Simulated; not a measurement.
# MoWN2: under pressure, part 2 of 4

This session takes MoWN2 and sets out to follow cell and modes under pressure.

DFT PBE, scalar-relativistic, plane waves, PAW. This is a trial structure built by rule; it need not be a known or stable form of this composition.

**3. Phonons at Γ at 3 GPa**

input.yaml

```yaml
crystal:
  lattice:
    - [1.6137871315, 0.9317204348, 4.5038012186]
    - [-1.6137871315, 0.9317204348, 4.5038012186]
    - [0.0, -1.8634408696, 4.5038012186]
  atoms:
    - { symbol: Mo, position: [0.5, 0.5, 0.5] }
    - { symbol: W, position: [0.0, 0.0, 0.0] }
    - { symbol: "N", position: [0.7473155486, 0.7473155486, 0.7473155486] }
    - { symbol: "N", position: [0.2526844514, 0.2526844514, 0.2526844514] }
basis:
  ecutwfc: 420
kpoints:
  mp_grid: { grid: [18, 18, 18] }
hamiltonian:
  xc: pbe
scf:
  occupations: { method: fermi_dirac, width: 0.15 }
output:
  eigenvalues: true
phonons:
  method: dfpt
  eigenvectors: true
```

Run with:

```sh
$ dft run input.yaml --threads 1 --pin off --max-ram 3072MiB --backend cpu --events-out ev --progress --plain --runs-dir out
```

The program printed:

```text
Warning: RAYON_NUM_THREADS=1 ignored (pool sized by the plan → 1); use --threads N
band count auto-derived: 24 (N_el = 38.0; filled up to band 19; 23 by the electrons, moments and atoms)
Engine: dft, x86_64-unknown-linux-gnu
Pseudopotentials: kind: paw
Pseudopotential: Mo, paw, valence charge 14, recommended cutoff 420 eV (normal), Mo.paw
Pseudopotential: W, paw, valence charge 14, recommended cutoff 420 eV (normal), W.paw
Pseudopotential: N, paw, valence charge 5, recommended cutoff 420 eV (normal), N.paw
Functional definition: PBE
  parameter kappa = 0.804
  parameter beta = 0.06672455060314922
  exchange = pbe_x(kappa = kappa, mu = beta*pi^2/3)
  correlation = pbe_c(beta = beta)
Crystal: 4 atoms, lattice volume = 40.631 Å³
Basis set: ecut = 420 eV, 819 PW (Γ), exchange–correlation on 72×72×72 points (8 copies of the dense FFT grid, shifted against one another)
Bands: 24, of which v1, the nominal top of the filled ones, is band 19 counted from 1 (18 counted from 0)
Symmetry: 12 space group operations
k-points: 1550 of 5832 (irreducible under 2 space group operations, time reversal used)
Non-local potential: Mo, projectors of the file, l = 0: 3, l = 1: 2, l = 2: 2, l = 3: 1
Non-local potential: W, projectors of the file, l = 0: 3, l = 1: 2, l = 2: 2, l = 3: 1
Non-local potential: N, projectors of the file, l = 0: 2, l = 1: 2, l = 2: 1
PAW form: soft (Blöchl's): semilocal exchange-correlation on the pseudo side does not see the compensation charge
PAW one-centre angular grid: Mo, 590 points (default); XC on 64 Gauss nodes
PAW one-centre angular grid: W, 590 points (default); XC on 64 Gauss nodes
PAW one-centre angular grid: N, 110 points (default); XC on 64 Gauss nodes
Initial density: superposition of atomic densities (neutral atoms: chi_scale 0, normalization atom), corrected by the library's trained network
Initial wavefunctions: pseudopotential atomic-orbital guess
Functional: x = pbe(κ = 0.804, μ = 0.2195149727645171), c = pbe(β = 0.06672455060314922)
SCF iter   1: F=—  HF=-16108.491389 eV  |F-HF|=—  |Δ(HF+E_count)|=         —  Δρ=8.62e-3  dr2=3.04e-2  ethr=1.77e-3  ⟨swp⟩=5.0  Hψ=368602  notcnv=0  defer=32
automatic band count: the SCF goes on with 29 bands, as 24 were too few: the levels above may hold too much charge
preconditioner: auto → Kerker (q_TF=auto, 2.698 Å⁻¹)  [metal: Δε(μ)=0.002 eV  Ē_g=11.631 eV  σ=0.150 eV  W_gap=0.00  n_scr=14 (ndim 8)  ℏωp=27.3 eV  f_vac=0.000  D(μ)=2.99/eV (n_scr^D=28)]
SCF iter   2: F=—  HF=-16108.490740 eV  |F-HF|=—  |Δ(HF+E_count)|=   6.49e-4  Δρ=4.61e-3  dr2=9.26e-3  ethr=7.99e-5  ⟨swp⟩=1.0  Hψ=57351  notcnv=0  defer=33
SCF iter   3: F=—  HF=-16108.490604 eV  |F-HF|=—  |Δ(HF+E_count)|=   1.36e-4  Δρ=4.48e-4  dr2=9.55e-5  ethr=2.44e-5  ⟨swp⟩=1.0  Hψ=43870  notcnv=0  defer=33
SCF iter   4: F=—  HF=-16108.490596 eV  |F-HF|=—  |Δ(HF+E_count)|=   7.64e-6  Δρ=1.07e-4  dr2=6.01e-6  ethr=2.51e-7  ⟨swp⟩=2.3  Hψ=56280  notcnv=0  defer=33
SCF iter   5: F=—  HF=-16108.490596 eV  |F-HF|=—  |Δ(HF+E_count)|=   7.98e-7  Δρ=2.65e-5  dr2=2.03e-7  ethr=1.58e-8  ⟨swp⟩=1.8  Hψ=50760  notcnv=0  defer=33
SCF iter   6: F=—  HF=-16108.490596 eV  |F-HF|=—  |Δ(HF+E_count)|=   5.50e-7  Δρ=4.56e-6  dr2=9.84e-9  ethr=5.35e-10  ⟨swp⟩=2.4  Hψ=68644  notcnv=0  defer=33
SCF iter   7: F=—  HF=-16108.490596 eV  |F-HF|=—  |Δ(HF+E_count)|=  5.29e-10  Δρ=1.01e-6  dr2=5.35e-10  ethr=2.59e-11  ⟨swp⟩=2.7  Hψ=67096  notcnv=0  defer=33
SCF iter   8: F=—  HF=-16108.490596 eV  |F-HF|=—  |Δ(HF+E_count)|=  3.82e-11  Δρ=2.22e-7  dr2=2.02e-11  ethr=1.41e-12  ⟨swp⟩=1.4  Hψ=50659  notcnv=0  defer=33
SCF iter   9: F=-16108.490596 eV  HF=-16108.490596 eV  |F-HF|=5.46e-12  |Δ(HF+E_count)|=  1.82e-12  Δρ=3.39e-8  dr2=4.57e-13  ethr=1.00e-12  ⟨swp⟩=7.7  Hψ=179730  notcnv=0
SCF 1 converged in 9 iterations: F = -16108.490596 eV  dr2 = 4.57e-13
DFPT response loops at Γ: preconditioner auto → Kerker (q_TF=auto, 2.698 Å⁻¹) (partly filled bands, converged f_vac=0.000); β = 1.00, the filter's whole step (`scf.mixing.beta` (0.50) is not read by the response loops under this deck's `scf.mixing.preconditioner`; to damp them name `kerker` or `kerker_dos`, under which they read `scf.mixing.beta`, and type it under 1.00, their step now; both keys bind the ground state too); Broyden in place of MSR1
the response loops of the zone centre start from zero, take more passes and end by a threshold: the memory limit or budget leaves too little room for the subspace of the ground state's own states beside the solves, or none could be made (phonons.method)
```

Wall time 8.4 min (1 thread of Intel Xeon Platinum 8488C (Sapphire Rapids), shared host).

Time ran out before the run ended; nothing from it is used below.

**4. Elastic constants at 3 GPa**

input.yaml, as its differences from that of step 3:

```diff
@@ -19,5 +19,8 @@
 output:
+  forces: true
+  stress: true
   eigenvalues: true
-phonons:
-  method: dfpt
-  eigenvectors: true
+elastic:
+  mode: relaxed_ion
+  amplitude: 0.005
+  stencil: two_point
```

Run with:

```sh
$ dft run input.yaml --threads 1 --pin off --max-ram 3072MiB --backend cpu --events-out ev --progress --plain --runs-dir out
```

The program printed:

```text
Warning: RAYON_NUM_THREADS=1 ignored (pool sized by the plan → 1); use --threads N
band count auto-derived: 25 (N_el = 38.0; filled up to band 19; 23 by the electrons, moments and atoms)
[... 10 set-up lines as earlier in the session ...]
Crystal: 4 atoms, lattice volume = 40.631 Å³
Basis set: ecut = 420 eV, 819 PW (Γ), exchange–correlation on 72×72×72 points (8 copies of the dense FFT grid, shifted against one another)
Bands: 25, of which v1, the nominal top of the filled ones, is band 19 counted from 1 (18 counted from 0)
[... 2 set-up lines as earlier in the session ...]
k-points: 580 of 5832
[... 10 set-up lines as earlier in the session ...]
SCF iter   1: F=—  HF=-16108.491414 eV  |F-HF|=—  |Δ(HF+E_count)|=         —  Δρ=8.64e-3  dr2=3.07e-2  ethr=1.77e-3  ⟨swp⟩=5.0  Hψ=65292  notcnv=0
preconditioner: auto → Kerker (q_TF=auto, 2.698 Å⁻¹)  [metal: Δε(μ)=0.002 eV  Ē_g=9.237 eV  σ=0.150 eV  W_gap=0.00  n_scr=14 (ndim 8)  ℏωp=27.3 eV  f_vac=0.000  D(μ)=2.99/eV (n_scr^D=28)]
SCF iter   2: F=—  HF=-16108.490681 eV  |F-HF|=—  |Δ(HF+E_count)|=   7.33e-4  Δρ=4.51e-3  dr2=8.72e-3  ethr=8.07e-5  ⟨swp⟩=1.0  Hψ=19140  notcnv=0
SCF iter   3: F=—  HF=-16108.490609 eV  |F-HF|=—  |Δ(HF+E_count)|=   7.15e-5  Δρ=4.73e-4  dr2=1.15e-4  ethr=2.29e-5  ⟨swp⟩=1.0  Hψ=14525  notcnv=0
SCF iter   4: F=—  HF=-16108.490596 eV  |F-HF|=—  |Δ(HF+E_count)|=   1.31e-5  Δρ=1.60e-4  dr2=9.73e-6  ethr=3.02e-7  ⟨swp⟩=2.1  Hψ=18437  notcnv=0
SCF iter   5: F=—  HF=-16108.490595 eV  |F-HF|=—  |Δ(HF+E_count)|=   7.02e-7  Δρ=4.71e-5  dr2=7.21e-7  ethr=2.56e-8  ⟨swp⟩=2.1  Hψ=19679  notcnv=0
SCF iter   6: F=—  HF=-16108.490596 eV  |F-HF|=—  |Δ(HF+E_count)|=   6.68e-7  Δρ=8.75e-6  dr2=2.35e-8  ethr=1.90e-9  ⟨swp⟩=2.5  Hψ=21009  notcnv=0
SCF iter   7: F=—  HF=-16108.490596 eV  |F-HF|=—  |Δ(HF+E_count)|=   1.12e-9  Δρ=1.37e-6  dr2=8.46e-10  ethr=6.19e-11  ⟨swp⟩=2.1  Hψ=20405  notcnv=0
SCF iter   8: F=—  HF=-16108.490596 eV  |F-HF|=—  |Δ(HF+E_count)|=  6.55e-11  Δρ=3.55e-7  dr2=4.27e-11  ethr=2.23e-12  ⟨swp⟩=2.1  Hψ=21444  notcnv=0
SCF iter   9: F=—  HF=-16108.490596 eV  |F-HF|=—  |Δ(HF+E_count)|=  7.28e-12  Δρ=6.30e-8  dr2=1.70e-12  ethr=1.12e-13 (applied; sched 1.00e-12)  ⟨swp⟩=2.5  Hψ=22260  notcnv=0
SCF iter  10: F=-16108.490596 eV  HF=-16108.490596 eV  |F-HF|=1.82e-12  |Δ(HF+E_count)|=  3.64e-12  Δρ=1.33e-8  dr2=4.83e-14  ethr=1.00e-12  ⟨swp⟩=5.0  Hψ=50772  notcnv=0
SCF 1 converged in 10 iterations: F = -16108.490596 eV  dr2 = 4.83e-14
Crystal: 4 atoms, lattice volume = 40.428 Å³
Basis set: ecut = 420 eV, 815 PW (Γ), exchange–correlation on 72×72×72 points (8 copies of the dense FFT grid, shifted against one another)
Symmetry: 4 space group operations
k-points: 1550 of 5832
[... 1 set-up line as earlier in the session ...]
Initial wavefunctions: pseudopotential atomic-orbital guess (no wavefunctions were taken with the density)
iter 1 solved again at ethr=8.68e-5 eV; its pass at ethr=3.10e-3 eV (dr2=3.30e-2 eV) is discarded
SCF iter   1: F=—  HF=-16108.498522 eV  |F-HF|=—  |Δ(HF+E_count)|=         —  Δρ=1.04e-2  dr2=3.36e-2  ethr=8.68e-5  ⟨swp⟩=1.0  Hψ=223709  notcnv=0
preconditioner: auto → Kerker (q_TF=auto, 2.700 Å⁻¹)  [metal: Δε(μ)=0.000 eV  Ē_g=9.327 eV  σ=0.150 eV  W_gap=0.00  n_scr=14 (ndim 8)  ℏωp=27.4 eV  f_vac=0.000  D(μ)=2.96/eV (n_scr^D=28)]
SCF iter   2: F=—  HF=-16108.488696 eV  |F-HF|=—  |Δ(HF+E_count)|=   9.83e-3  Δρ=5.01e-3  dr2=8.08e-3  ethr=8.68e-5  ⟨swp⟩=2.0  Hψ=65739  notcnv=0
SCF iter   3: F=—  HF=-16108.485653 eV  |F-HF|=—  |Δ(HF+E_count)|=   3.04e-3  Δρ=5.37e-4  dr2=7.76e-5  ethr=2.13e-5  ⟨swp⟩=2.0  Hψ=67168  notcnv=0
SCF iter   4: F=—  HF=-16108.485654 eV  |F-HF|=—  |Δ(HF+E_count)|=   1.18e-6  Δρ=9.64e-5  dr2=3.08e-6  ethr=2.04e-7  ⟨swp⟩=2.5  Hψ=71502  notcnv=0
SCF iter   5: F=—  HF=-16108.485652 eV  |F-HF|=—  |Δ(HF+E_count)|=   2.48e-6  Δρ=1.86e-5  dr2=1.23e-7  ethr=8.11e-9  ⟨swp⟩=2.1  Hψ=63617  notcnv=0
SCF iter   6: F=—  HF=-16108.485652 eV  |F-HF|=—  |Δ(HF+E_count)|=   4.90e-9  Δρ=3.63e-6  dr2=3.35e-9  ethr=3.25e-10  ⟨swp⟩=2.7  Hψ=63277  notcnv=0
SCF iter   7: F=—  HF=-16108.485652 eV  |F-HF|=—  |Δ(HF+E_count)|=  2.78e-10  Δρ=6.66e-7  dr2=1.24e-10  ethr=8.81e-12  ⟨swp⟩=2.7  Hψ=68684  notcnv=0
SCF iter   8: F=—  HF=-16108.485652 eV  |F-HF|=—  |Δ(HF+E_count)|=  1.46e-11  Δρ=1.00e-7  dr2=2.31e-12  ethr=3.26e-13 (applied; sched 1.00e-12)  ⟨swp⟩=2.6  Hψ=62554  notcnv=0
SCF iter   9: F=-16108.485652 eV  HF=-16108.485652 eV  |F-HF|=5.46e-12  |Δ(HF+E_count)|=    0.00e0  Δρ=1.78e-8  dr2=8.95e-14  ethr=1.00e-12  ⟨swp⟩=4.9  Hψ=138342  notcnv=0
SCF 2 converged in 9 iterations: F = -16108.485652 eV  dr2 = 8.95e-14
relax step   1: F+E_penalty+E_count = -16108.48565187 eV  Δ(F+E_penalty+E_count) = +0.000e0 eV  max|allowed force component| = 1.180e-2 eV/Å  Δτ_max = 0.0000 Å  (9 SCF iters, accepted)
[... 1 set-up line as earlier in the session ...]
iter 1 solved again at ethr=5.90e-9 eV; its pass at ethr=3.10e-3 eV (dr2=2.24e-6 eV) is discarded
SCF iter   1: F=—  HF=-16108.485664 eV  |F-HF|=—  |Δ(HF+E_count)|=         —  Δρ=8.36e-5  dr2=2.27e-6  ethr=5.90e-9  ⟨swp⟩=1.5  Hψ=178086  notcnv=0
preconditioner: auto → Kerker (q_TF=auto, 2.700 Å⁻¹)  [metal: Δε(μ)=0.000 eV  Ē_g=9.285 eV  σ=0.150 eV  W_gap=0.00  n_scr=14 (ndim 8)  ℏωp=27.4 eV  f_vac=0.000  D(μ)=2.98/eV (n_scr^D=28)]
SCF iter   2: F=—  HF=-16108.485665 eV  |F-HF|=—  |Δ(HF+E_count)|=   4.16e-7  Δρ=4.79e-5  dr2=8.12e-7  ethr=5.90e-9  ⟨swp⟩=1.0  Hψ=38752  notcnv=0
SCF iter   3: F=—  HF=-16108.485664 eV  |F-HF|=—  |Δ(HF+E_count)|=   2.42e-7  Δρ=6.84e-6  dr2=1.35e-8  ethr=2.14e-9  ⟨swp⟩=2.0  Hψ=52809  notcnv=0
SCF iter   4: F=—  HF=-16108.485664 eV  |F-HF|=—  |Δ(HF+E_count)|=  6.91e-11  Δρ=7.28e-7  dr2=1.29e-10  ethr=3.54e-11  ⟨swp⟩=2.5  Hψ=57968  notcnv=0
SCF iter   5: F=—  HF=-16108.485664 eV  |F-HF|=—  |Δ(HF+E_count)|=  4.55e-11  Δρ=1.92e-7  dr2=1.43e-11  ethr=3.41e-13 (applied; sched 1.00e-12)  ⟨swp⟩=2.3  Hψ=67140  notcnv=0
SCF iter   6: F=—  HF=-16108.485664 eV  |F-HF|=—  |Δ(HF+E_count)|=  9.09e-12  Δρ=3.61e-8  dr2=4.43e-13  ethr=3.77e-14 (applied; sched 1.00e-12)  ⟨swp⟩=2.4  Hψ=54544  notcnv=0
SCF iter   7: F=-16108.485664 eV  HF=-16108.485664 eV  |F-HF|=1.82e-12  |Δ(HF+E_count)|=    0.00e0  Δρ=7.88e-9  dr2=2.38e-14  ethr=1.00e-12  ⟨swp⟩=4.3  Hψ=123260  notcnv=0
SCF 3 converged in 7 iterations: F = -16108.485664 eV  dr2 = 2.38e-14
relax step   2: F+E_penalty+E_count = -16108.48566434 eV  Δ(F+E_penalty+E_count) = -1.247e-5 eV  max|allowed force component| = 5.162e-3 eV/Å  Δτ_max = 0.0006 Å  (7 SCF iters, accepted)
SCF iter   1: F=—  HF=-16108.485666 eV  |F-HF|=—  |Δ(HF+E_count)|=         —  Δρ=6.25e-5  dr2=1.26e-6  ethr=3.39e-8  ⟨swp⟩=8.5  Hψ=144608  notcnv=0
preconditioner: auto → Kerker (q_TF=auto, 2.700 Å⁻¹)  [metal: Δε(μ)=0.001 eV  Ē_g=9.285 eV  σ=0.150 eV  W_gap=0.00  n_scr=14 (ndim 8)  ℏωp=27.4 eV  f_vac=0.000  D(μ)=2.98/eV (n_scr^D=28)]
SCF iter   2: F=—  HF=-16108.485667 eV  |F-HF|=—  |Δ(HF+E_count)|=   9.19e-7  Δρ=3.60e-5  dr2=4.59e-7  ethr=3.33e-9  ⟨swp⟩=1.0  Hψ=51150  notcnv=0
SCF iter   3: F=—  HF=-16108.485667 eV  |F-HF|=—  |Δ(HF+E_count)|=   1.35e-7  Δρ=5.24e-6  dr2=6.86e-9  ethr=1.21e-9  ⟨swp⟩=2.0  Hψ=53220  notcnv=0
SCF iter   4: F=—  HF=-16108.485667 eV  |F-HF|=—  |Δ(HF+E_count)|=  5.64e-11  Δρ=5.47e-7  dr2=1.41e-10  ethr=1.81e-11  ⟨swp⟩=2.4  Hψ=57637  notcnv=0
SCF iter   5: F=—  HF=-16108.485667 eV  |F-HF|=—  |Δ(HF+E_count)|=  1.82e-11  Δρ=1.69e-7  dr2=9.08e-12  ethr=3.71e-13 (applied; sched 1.00e-12)  ⟨swp⟩=2.2  Hψ=63042  notcnv=0
SCF iter   6: F=—  HF=-16108.485667 eV  |F-HF|=—  |Δ(HF+E_count)|=  9.09e-12  Δρ=2.69e-8  dr2=2.45e-13  ethr=2.39e-14 (applied; sched 1.00e-12)  ⟨swp⟩=2.6  Hψ=58314  notcnv=0
SCF iter   7: F=-16108.485667 eV  HF=-16108.485667 eV  |F-HF|=0.00e0  |Δ(HF+E_count)|=  3.64e-12  Δρ=5.50e-9  dr2=1.22e-14  ethr=1.00e-12  ⟨swp⟩=4.0  Hψ=119527  notcnv=0
SCF 4 converged in 7 iterations: F = -16108.485667 eV  dr2 = 1.22e-14
relax step   3: F+E_penalty+E_count = -16108.48566713 eV  Δ(F+E_penalty+E_count) = -2.795e-6 eV  max|allowed force component| = 1.257e-5 eV/Å  Δτ_max = 0.0005 Å  (7 SCF iters, accepted)
[... 26 lines left out ...]
relax step   1: F+E_penalty+E_count = -16108.49325092 eV  Δ(F+E_penalty+E_count) = +0.000e0 eV  max|allowed force component| = 1.104e-2 eV/Å  Δτ_max = 0.0000 Å  (10 SCF iters, accepted)
[... 10 lines left out ...]
relax step   2: F+E_penalty+E_count = -16108.49326481 eV  Δ(F+E_penalty+E_count) = -1.389e-5 eV  max|allowed force component| = 6.783e-4 eV/Å  Δτ_max = 0.0010 Å  (7 SCF iters, accepted)
SCF iter   1: F=—  HF=-16108.493264 eV  |F-HF|=—  |Δ(HF+E_count)|=         —  Δρ=9.96e-6  dr2=3.61e-8  ethr=9.07e-10  ⟨swp⟩=9.8  Hψ=201586  notcnv=0
SCF iter   2: F=—  HF=-16108.493265 eV  |F-HF|=—  |Δ(HF+E_count)|=   1.10e-6  Δρ=5.81e-6  dr2=1.33e-8  ethr=9.51e-11  ⟨swp⟩=1.0  Hψ=51151  notcnv=0
SCF iter   3: F=—  HF=-16108.493265 eV  |F-HF|=—  |Δ(HF+E_count)|=   4.01e-9  Δρ=8.43e-7  dr2=1.72e-10  ethr=3.49e-11  ⟨swp⟩=2.0  Hψ=52947  notcnv=0
SCF iter   4: F=—  HF=-16108.493265 eV  |F-HF|=—  |Δ(HF+E_count)|=    0.00e0  Δρ=9.14e-8  dr2=2.58e-12  ethr=4.52e-13 (applied; sched 1.00e-12)  ⟨swp⟩=2.5  Hψ=62117  notcnv=0
SCF iter   5: F=—  HF=-16108.493265 eV  |F-HF|=—  |Δ(HF+E_count)|=    0.00e0  Δρ=2.53e-8  dr2=2.11e-13  ethr=6.79e-15 (applied; sched 1.00e-12)  ⟨swp⟩=2.4  Hψ=66081  notcnv=0
iter 6 did not close the SCF: its close was put off for the readings that it lacked (scf_convergence_deferred on its scf_iter line)
SCF iter   6: F=-16108.493265 eV  HF=-16108.493265 eV  |F-HF|=0.00e0  |Δ(HF+E_count)|=  1.82e-12  Δρ=4.36e-9  dr2=6.39e-15  ethr=5.56e-16 (applied; sched 1.00e-12)  ⟨swp⟩=2.4  Hψ=55425  notcnv=0
iter 7 did not close the SCF: its close was put off for the readings that it lacked (scf_convergence_deferred on its scf_iter line)
SCF iter   7: F=-16108.493265 eV  HF=-16108.493265 eV  |F-HF|=3.64e-12  |Δ(HF+E_count)|=  1.82e-12  Δρ=9.64e-10  dr2=3.34e-16  ethr=2.63e-16 (applied; sched 1.00e-12)  ⟨swp⟩=1.0  Hψ=38750  notcnv=0
iter 8 did not close the SCF: its close was put off for the readings that it lacked (scf_convergence_deferred on its scf_iter line)
SCF iter   8: F=-16108.493265 eV  HF=-16108.493265 eV  |F-HF|=9.09e-12  |Δ(HF+E_count)|=    0.00e0  Δρ=2.37e-10  dr2=2.36e-17  ethr=2.63e-16 (applied; sched 1.00e-12)  ⟨swp⟩=1.0  Hψ=38750  notcnv=0
iter 9 did not close the SCF: its close was put off for the readings that it lacked (scf_convergence_deferred on its scf_iter line)
SCF iter   9: F=-16108.493265 eV  HF=-16108.493265 eV  |F-HF|=3.64e-12  |Δ(HF+E_count)|=  7.28e-12  Δρ=7.79e-11  dr2=2.14e-18  ethr=2.63e-16 (applied; sched 1.00e-12)  ⟨swp⟩=1.0  Hψ=38750  notcnv=0
SCF iter  10: F=-16108.493265 eV  HF=-16108.493265 eV  |F-HF|=3.64e-12  |Δ(HF+E_count)|=  1.82e-12  Δρ=2.93e-11  dr2=3.23e-19  ethr=1.00e-12  ⟨swp⟩=1.1  Hψ=83824  notcnv=0
SCF 8 converged in 10 iterations: F = -16108.493265 eV  dr2 = 3.23e-19
relax step   3: F+E_penalty+E_count = -16108.49326488 eV  Δ(F+E_penalty+E_count) = -7.191e-8 eV  max|allowed force component| = 7.469e-6 eV/Å  Δτ_max = 0.0001 Å  (10 SCF iters, accepted)
iter 1 solved again at ethr=1.00e-12 eV; its pass at ethr=3.10e-3 eV (dr2=4.66e-13 eV) is discarded
SCF iter   1: F=—  HF=-16108.493264 eV  |F-HF|=—  |Δ(HF+E_count)|=         —  Δρ=7.41e-8  dr2=4.74e-13  ethr=1.00e-12  ⟨swp⟩=2.2  Hψ=204390  notcnv=0
iter 2 did not close the SCF: its close was put off for the readings that it lacked (scf_convergence_deferred on its scf_iter line)
SCF iter   2: F=-16108.493265 eV  HF=-16108.493265 eV  |F-HF|=7.28e-12  |Δ(HF+E_count)|=   1.10e-6  Δρ=3.39e-8  dr2=9.67e-14  ethr=1.25e-15 (applied; sched 1.00e-12)  ⟨swp⟩=3.1  Hψ=90577  notcnv=0
Step cancelled. What follows is not a result of the run: it is the report of the last solve that finished, which converged after 10 SCF iterations.
Free energy (F): -16108.493265 eV
Harris-Foulkes:  -16108.493265 eV  (|F-HF|=3.64e-12)
Internal energy: -16108.274930 eV  (E = F + TS)
E sigma→0 (E₀):  -16108.384097 eV
Entropy (-TS):   -0.218335 eV (-54.584 meV/atom)
Fermi energy:    21.703366 eV
--- Per-component energies (eV) ---
  E_band       = -60.555991
  E_kinetic    = 1159.052318
  E_local      = -1558.745139  (includes V_loc(G=0)·N_el)
  E_nonlocal   = 235.171136
  E_hartree    = 516.659089
  E_xc         = -571.517584
  E_vxc        = -622.063765  (∫ρ·V_xc dr)
  E_paw        = -12018.478119  (= ΣΔE_a)
  E_vpaw       = -307.288904  (= ΣTr[D̂ρ^β])
  E_aug_tail   = 0.000185  (compensation charges beyond the density's cutoff)
  E_ewald      = -3870.416815
  E_smearing   = -0.218335  (= −TS)
  E_closure    = 0.000000  (closes the sum)
  Σ components = -16108.493265   (vs F -16108.493265, Δ=0.00e0)
--- Forces (eV/Å), atoms counted from 1 ---
  atom   1  Mo     0.00000000     0.00000000     0.00000000
  atom   2  W      0.00000000     0.00000000    -0.00000000
  atom   3  N      0.00000000     0.00000747    -0.00000316
  atom   4  N      0.00000000    -0.00000747     0.00000316
  max |Σ_I F_I| component: 0.00e0 eV/Å
End of that report.
Error: SIGTERM received: cancelled by the caller after 2 completed SCF iterations
```

Run time: 6.7 min. Hardware: 1 thread of Intel Xeon Platinum 8488C (Sapphire Rapids), shared host.

It was stopped at the time limit.

(Continued in part 3 of 4.)
